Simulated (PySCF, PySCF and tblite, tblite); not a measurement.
# C₆H₁₂Si: a path driven as ring inversion, and NMR exchange, part 2 of 2

PySCF and tblite. Atoms count from 0. Earlier steps stand in the parts before.

### 10 Shieldings, saddle of leg 1: PBE0/pcSseg-1 in dichloromethane

What the job is given:

```
{"job": {"kind": "nmr", "xc": "PBE0", "basis": "pcSseg-1", "solvent": "dichloromethane", "pop": false}, "charge": 0, "multiplicity": 1}
C      2.185354    -0.131140    -0.665679
C      1.146469     0.008844     0.141516
C      0.537320    -1.145648     0.882810
C     -0.959621    -1.377866     0.581434
Si    -1.787004    -0.096722    -0.568436
C     -0.704691     1.470367    -0.609339
C      0.475154     1.334099     0.358902
H      2.624747     0.709443    -1.177111
H      2.645232    -1.088625    -0.845837
H      1.103924    -2.051376     0.658452
H      0.657538    -0.947571     1.952808
H     -1.510428    -1.417865     1.522000
H     -1.079138    -2.364122     0.132708
H     -1.912360    -0.646216    -1.925166
H     -3.125634     0.214899    -0.046387
H     -0.312184     1.619046    -1.616018
H     -1.278967     2.364027    -0.363347
H      1.184474     2.150052     0.200186
H      0.109814     1.396374     1.386504
```

Output:

```text
coarse grid: 15584 points
cycle   1  E = -524.7874483290  dE =  6.755e-01  |g| = 4.418e-01  |ddm| = 3.857e+00
cycle   2  E = -524.7801096933  dE =  7.339e-03  |g| = 4.777e-01  |ddm| = 8.227e-01
cycle   3  E = -524.8402840731  dE = -6.017e-02  |g| = 4.867e-02  |ddm| = 4.630e-01
cycle   4  E = -524.8406587575  dE = -3.747e-04  |g| = 2.901e-02  |ddm| = 6.982e-02
cycle   5  E = -524.8408568992  dE = -1.981e-04  |g| = 7.806e-03  |ddm| = 2.771e-02
cycle   6  E = -524.8408710863  dE = -1.419e-05  |g| = 1.867e-03  |ddm| = 7.342e-03
cycle   7  E = -524.8408719726  dE = -8.863e-07  |g| = 2.321e-04  |ddm| = 2.044e-03
final grid: 143640 points
cycle   8  E = -524.8833489074  dE = -4.193e-05  |g| = 8.053e-03  |ddm| = 3.433e-02
cycle   9  E = -524.8833414935  dE =  7.414e-06  |g| = 9.689e-03  |ddm| = 1.639e-02
cycle  10  E = -524.8833660654  dE = -2.457e-05  |g| = 1.237e-03  |ddm| = 9.359e-03
cycle  11  E = -524.8833664208  dE = -3.554e-07  |g| = 3.014e-04  |ddm| = 1.185e-03
cycle  12  E = -524.8833664421  dE = -2.133e-08  |g| = 6.681e-05  |ddm| = 2.521e-04
cycle  13  E = -524.8833664431  dE = -9.184e-10  |g| = 2.419e-05  |ddm| = 7.941e-05
converged SCF energy = -524.8833664431

GIAO shielding tensors (ppm)
atom      isotropic    diamagn.    paramagn.     s11        s22        s33       span
  0 C       72.875     252.576    -179.701    -26.724    100.064    145.284    172.008
  1 C       22.015     262.552    -240.538   -104.952      5.547    165.449    270.401
  2 C      152.775     243.330     -90.555    140.284    145.417    172.624     32.339
  3 C      183.069     251.435     -68.367    165.230    178.734    205.241     40.011
  4 Si     401.978     879.032    -477.055    377.743    392.397    435.792     58.049
  5 C      173.669     251.559     -77.891    159.196    167.236    194.574     35.378
  6 C      152.975     246.617     -93.642    142.299    148.295    168.331     26.032
  7 H       26.658      31.599      -4.941     23.412     25.064     31.498      8.086
  8 H       26.510      31.538      -5.028     23.610     25.194     30.726      7.116
  9 H       29.163      31.265      -2.102     24.254     28.650     34.585     10.330
 10 H       29.112      29.755      -0.642     24.981     27.872     34.483      9.502
 11 H       30.330      29.992       0.337     25.435     28.285     37.269     11.835
 12 H       30.355      29.953       0.402     25.106     28.535     37.423     12.317
 13 H       27.708      28.927      -1.219     24.492     25.514     33.119      8.627
 14 H       27.688      28.683      -0.995     24.282     25.500     33.281      9.000
 15 H       30.490      31.299      -0.809     26.433     28.711     36.325      9.892
 16 H       30.364      29.765       0.599     25.713     27.572     37.807     12.094
 17 H       29.066      31.308      -2.241     25.090     27.165     34.944      9.854
 18 H       29.618      31.241      -1.623     26.857     28.101     33.897      7.040
```

It took 31 s on 1 thread of Intel Xeon Platinum 8488C, shared host; peak memory 0.94 GiB.

This run: HOMO -7.09 eV, LUMO 0.43 eV; dipole 0.71 D.

The fields below are evaluated on a grid from the run's orbitals.

Frontier orbitals at PBE0/pcSseg-1, with the share of their density that lies nearest to each atom:

| orbital | energy (eV) | lies on |
| --- | --- | --- |
| HOMO | -7.09 | C0 38 %; C1 29 % |
| LUMO | 0.43 | C0, C1 about 26 % each; H7, H8 about 8 % each |

ELF in a plane through or near 6 of the atoms.

Values, 10 rows by 14 columns:
```
0.00 0.00 0.00 0.00 0.00 0.00 0.00 0.00 0.00 0.00 0.00 0.00 0.00 0.00
0.00 0.00 0.00 0.00 0.00 0.00 0.00 0.01 0.04 0.00 0.00 0.00 0.00 0.00
0.00 0.00 0.00 0.00 0.01 0.04 0.03 0.37 0.98 0.70 0.00 0.00 0.00 0.00
0.00 0.00 0.00 0.02 0.03 0.72 0.42 0.38 0.66 0.20 0.16 0.66 0.06 0.00
0.00 0.00 0.06 0.42 0.20 0.34 0.66 0.58 0.87 0.27 1.00 1.00 0.87 0.00
0.00 0.00 0.10 0.47 0.83 0.14 0.54 0.06 0.71 0.40 0.84 0.98 0.54 0.00
0.00 0.00 0.02 0.12 0.11 0.23 0.26 0.83 0.70 0.60 0.05 0.00 0.00 0.00
0.00 0.00 0.00 0.00 0.02 0.97 0.98 0.24 0.50 0.30 0.04 0.00 0.00 0.00
0.00 0.00 0.00 0.00 0.00 0.33 0.38 0.01 0.03 0.03 0.00 0.00 0.00 0.00
0.00 0.00 0.00 0.00 0.00 0.00 0.00 0.00 0.00 0.00 0.00 0.00 0.00 0.00
```
The map spans 11.4 Å across and 10.1 Å up, centred on the molecule. Atoms in the plane (x, y in Å): C1 (-1.1, -0.2), C2 (-0.4, -1.4), C3 (1.1, -1.4), C5 (0.5, 1.7), H9 (-0.9, -2.3), H14 (3.1, 0.6).

On the surface of density 0.002 e/bohr³ the electrostatic potential runs from -0.77 V near C0 to 0.76 V near H18.

### 11 Single-point energy, minimum 1: PBE0/pcSseg-1 in dichloromethane

What the job is given:

```
{"job": {"kind": "sp", "xc": "PBE0", "basis": "pcSseg-1", "solvent": "dichloromethane", "pop": false}, "charge": 0, "multiplicity": 1}
C      2.508382     0.072829     0.337890
C      1.196023     0.035044     0.160993
C      0.465341    -1.277859     0.074084
C     -0.927030    -1.245306     0.707379
Si    -2.043841    -0.056672    -0.272876
C     -0.776560     1.198560    -0.935475
C      0.396272     1.304406     0.041203
H      3.052856     1.001785     0.375922
H      3.095210    -0.823440     0.452338
H      0.366285    -1.549321    -0.982837
H      1.077326    -2.052288     0.544509
H     -0.837231    -0.934479     1.749320
H     -1.334489    -2.256453     0.721470
H     -2.723008    -0.746346    -1.376152
H     -3.025011     0.587240     0.608573
H     -0.399250     0.900018    -1.914673
H     -1.221489     2.185518    -1.064405
H      1.066699     2.114546    -0.258338
H      0.007633     1.563348     1.032385
```

Output:

```text
coarse grid: 15584 points
cycle   1  E = -524.7883849884  dE =  6.900e-01  |g| = 4.536e-01  |ddm| = 3.880e+00
cycle   2  E = -524.7796085985  dE =  8.776e-03  |g| = 4.937e-01  |ddm| = 8.560e-01
cycle   3  E = -524.8441209973  dE = -6.451e-02  |g| = 4.470e-02  |ddm| = 4.787e-01
cycle   4  E = -524.8444459819  dE = -3.250e-04  |g| = 2.578e-02  |ddm| = 6.910e-02
cycle   5  E = -524.8445995156  dE = -1.535e-04  |g| = 8.017e-03  |ddm| = 2.678e-02
cycle   6  E = -524.8446144070  dE = -1.489e-05  |g| = 2.102e-03  |ddm| = 7.197e-03
cycle   7  E = -524.8446155198  dE = -1.113e-06  |g| = 1.973e-04  |ddm| = 2.192e-03
final grid: 143640 points
cycle   8  E = -524.8875961755  dE = -4.130e-05  |g| = 8.442e-03  |ddm| = 3.262e-02
cycle   9  E = -524.8875884865  dE =  7.689e-06  |g| = 1.005e-02  |ddm| = 1.751e-02
cycle  10  E = -524.8876150047  dE = -2.652e-05  |g| = 1.237e-03  |ddm| = 9.955e-03
cycle  11  E = -524.8876153593  dE = -3.546e-07  |g| = 2.954e-04  |ddm| = 1.233e-03
cycle  12  E = -524.8876153799  dE = -2.060e-08  |g| = 7.791e-05  |ddm| = 2.577e-04
cycle  13  E = -524.8876153811  dE = -1.280e-09  |g| = 2.455e-05  |ddm| = 8.352e-05
cycle  14  E = -524.8876153813  dE = -1.551e-10  |g| = 2.217e-06  |ddm| = 2.814e-05
converged SCF energy = -524.8876153813
```

It took 14 s on 1 thread of Intel Xeon Platinum 8488C, shared host; peak memory 0.7 GiB.

Key values: HOMO -6.94 eV, LUMO 0.48 eV; dipole 0.14 D.

Single-point energy, saddle of leg 2: PBE0/pcSseg-1 in dichloromethane:

What the job is given:

```
{"job": {"kind": "sp", "xc": "PBE0", "basis": "pcSseg-1", "solvent": "dichloromethane", "pop": false}, "charge": 0, "multiplicity": 1}
C      1.922999     0.264611     1.209855
C      1.141762     0.067618     0.160513
C      0.639806    -1.295661    -0.218610
C     -0.739368    -1.521890     0.409716
Si    -1.874702    -0.026820     0.086482
C     -0.865189     1.320678    -0.815243
C      0.670694     1.189411    -0.718696
H      2.255309     1.247679     1.499414
H      2.269019    -0.552068     1.821775
H      0.559107    -1.367823    -1.305606
H      1.336216    -2.065576     0.122452
H     -0.612841    -1.660702     1.484013
H     -1.170031    -2.446466     0.024417
H     -3.010761    -0.416097    -0.761458
H     -2.380127     0.494614     1.363470
H     -1.156027     1.338017    -1.866301
H     -1.161066     2.290900    -0.415937
H      1.075660     1.012605    -1.720281
H      1.099541     2.126968    -0.359975
```

Output:

```text
coarse grid: 15584 points
cycle   1  E = -524.7864501993  dE =  6.755e-01  |g| = 4.423e-01  |ddm| = 3.855e+00
cycle   2  E = -524.7790645932  dE =  7.386e-03  |g| = 4.783e-01  |ddm| = 8.240e-01
cycle   3  E = -524.8394053112  dE = -6.034e-02  |g| = 4.864e-02  |ddm| = 4.636e-01
cycle   4  E = -524.8397793735  dE = -3.741e-04  |g| = 2.901e-02  |ddm| = 6.963e-02
cycle   5  E = -524.8399775284  dE = -1.982e-04  |g| = 7.796e-03  |ddm| = 2.768e-02
cycle   6  E = -524.8399916773  dE = -1.415e-05  |g| = 1.865e-03  |ddm| = 7.330e-03
cycle   7  E = -524.8399925618  dE = -8.845e-07  |g| = 2.317e-04  |ddm| = 2.040e-03
final grid: 143640 points
cycle   8  E = -524.8833418983  dE = -4.053e-05  |g| = 8.486e-03  |ddm| = 3.248e-02
cycle   9  E = -524.8833332571  dE =  8.641e-06  |g| = 1.029e-02  |ddm| = 1.766e-02
cycle  10  E = -524.8833609518  dE = -2.769e-05  |g| = 1.326e-03  |ddm| = 9.961e-03
cycle  11  E = -524.8833613633  dE = -4.115e-07  |g| = 2.921e-04  |ddm| = 1.233e-03
cycle  12  E = -524.8833613833  dE = -1.996e-08  |g| = 6.849e-05  |ddm| = 2.519e-04
cycle  13  E = -524.8833613842  dE = -9.582e-10  |g| = 2.496e-05  |ddm| = 7.960e-05
converged SCF energy = -524.8833613842
```

Wall time 13 s (1 thread of Intel Xeon Platinum 8488C, shared host); peak memory 0.7 GiB.

In short: HOMO -7.09 eV, LUMO 0.43 eV; dipole 0.71 D.

### 12 The path in numbers

What the job is given:

```
{"job": {"smiles": "C=C1CC[SiH2]CC1", "charge": 0, "mult": 1, "motion": "ring", "what": "6-membered ring", "atoms": [1, 2, 3, 4, 5, 6], "ring": [1, 2, 3, 4, 5, 6], "study": "path", "level": {"kind": "nmr", "xc": "PBE0", "basis": "pcSseg-1", "solvent": "dichloromethane"}, "fields": [100, 500, 700], "first": 0, "seed": 297, "kind": "path"}, "charge": 0, "multiplicity": 1}
C      2.327472    -0.149987    -0.367047
C      1.157835     0.063146     0.214005
C      0.431082    -1.017877     0.961810
C     -0.795776    -1.506572     0.181273
Si    -1.956010    -0.052621    -0.210548
C     -0.767470     1.311518    -0.793442
C      0.455092     1.387935     0.129887
H      2.841891     0.622154    -0.915011
H      2.823845    -1.105146    -0.317355
H      1.108530    -1.855473     1.146882
H      0.105604    -0.629578     1.931113
H     -1.301472    -2.282961     0.756565
H     -0.455186    -1.974277    -0.744413
H     -2.927605    -0.401247    -1.251426
H     -2.654555     0.377081     1.009710
H     -0.424191     1.101424    -1.808143
H     -1.255967     2.286094    -0.823796
H      1.148544     2.148755    -0.237578
H      0.128534     1.686882     1.130052
```

Output:

```text
stationary points (kcal/mol above the start)
  n  kind          group   xTB      DFT    lowest mode
  0  minimum      Cs       0.00     0.00      86.7
  1  saddle       C1       4.31     5.06    -126.0
  2  intermediate C2       2.02     2.41      39.4
  3  saddle       C1       4.31     5.06    -126.1
  4  minimum      Cs       0.00     0.00      86.7

GFN2-xTB energies: T/K, barrier G, reaction G (kcal/mol), k forward, k back (1/s)
 150.00     4.20     0.00    2.4e+06   2.42e+06
 200.00     4.26     0.00   9.27e+07   9.34e+07
 250.00     4.34     0.00   8.33e+08   8.38e+08
 298.15     4.44     0.00   3.44e+09   3.46e+09
 350.00     4.57     0.00   1.02e+10   1.03e+10
 400.00     4.71     0.00   2.23e+10   2.24e+10
 500.00     5.02     0.00   6.63e+10   6.66e+10

PBE0/pcSseg-1 + D3(BJ), IEF-PCM dichloromethane energies: T/K, barrier G, reaction G (kcal/mol), k forward, k back (1/s)
 150.00     4.95     0.00   1.92e+05   1.94e+05
 200.00     5.01     0.00    1.4e+07   1.41e+07
 250.00     5.10     0.00   1.83e+08   1.84e+08
 298.15     5.20     0.00   9.65e+08   9.71e+08
 350.00     5.32     0.00   3.46e+09   3.48e+09
 400.00     5.46     0.00   8.66e+09    8.7e+09
 500.00     5.78     0.00   3.11e+10   3.13e+10
```

Barriers by level (kcal/mol; entropies in cal/(mol K)). Zero-point and thermal terms come from xTB in every row. ΔG‡ leaves symmetry out; the rate counts equivalent paths (a factor of 2) and all 2 saddles; effective ΔG‡, where given, is the barrier that would give that rate by Eyring's equation alone:

| level | ΔE‡ | with zero-point | ΔH‡ | ΔS‡ | ΔG‡ (298 K) | ΔE of reaction | k at 298 K (1/s) | effective ΔG‡ |
| --- | --- | --- | --- | --- | --- | --- | --- | --- |
| GFN2-xTB | 4.31 | 4.17 | 3.83 | -2.0 | 4.44 | 0.00 | 3.4e+09 | 4.44 |
| PBE0/pcSseg-1 + D3(BJ), IEF-PCM dichloromethane | 5.06 | 4.93 | 4.59 | -2.0 | 5.20 | 0.00 | 9.6e+08 | 5.20 |

Sites that the driver pairs across this motion, and where their lines would merge (no couplings; faster rotations, inversion at nitrogen or exchange between molecules can average them sooner):

| nucleus | sites: shielding (ppm) | proton frequency (MHz) | spread (Hz) | coalescence (K) | lines at 298 K |
| --- | --- | --- | --- | --- | --- |
| 1H | H9, H17: 28.98; H10, H18: 29.40 | 100 | 42 | 104 | 1 |
| 1H | H9, H17: 28.98; H10, H18: 29.40 | 500 | 210 | 111 | 1 |
| 1H | H9, H17: 28.98; H10, H18: 29.40 | 700 | 295 | 113 | 1 |
| 1H | H11, H16: 30.54; H12, H15: 30.75 | 100 | 20 | 101 | 1 |
| 1H | H11, H16: 30.54; H12, H15: 30.75 | 500 | 102 | 108 | 1 |
| 1H | H11, H16: 30.54; H12, H15: 30.75 | 700 | 143 | 109 | 1 |
| 1H | H13: 27.65; H14: 27.62 | 100 | 3 | 93 | 1 |
| 1H | H13: 27.65; H14: 27.62 | 500 | 16 | 100 | 1 |
| 1H | H13: 27.65; H14: 27.62 | 700 | 23 | 101 | 1 |

### 13 What came out

What follows sums up all 2 parts.

| quantity | value |
| --- | --- |
| barrier (PBE0/pcSseg-1 + D3(BJ), IEF-PCM dichloromethane) | ΔE‡ 5.1, ΔG‡(298 K) 5.2 kcal/mol |
| barrier (GFN2-xTB) | ΔE‡ 4.3 kcal/mol |
| rate at 298 K | 9.6e+08 s⁻¹ |
| end of the path | the start, renumbered or mirrored |
| coalescence of 1H H9 | 113 K at 700 MHz |

What this shows: A saddle search ended well below the top of its band, so the motion through it may differ from the one first driven. The barrier is 5.1 kcal/mol at the DFT level (xTB: 4.3); with thermal terms and the count of paths the DFT value gives a rate of 9.6e+08 s⁻¹ at 298 K. An error of 1.4 kcal/mol changes that rate tenfold. The 1H lines of H9 and its partners, 295 Hz apart at 700 MHz, merge at 113 K, so by this path alone the exchange at 298 K is fast for them; other paths were not followed.
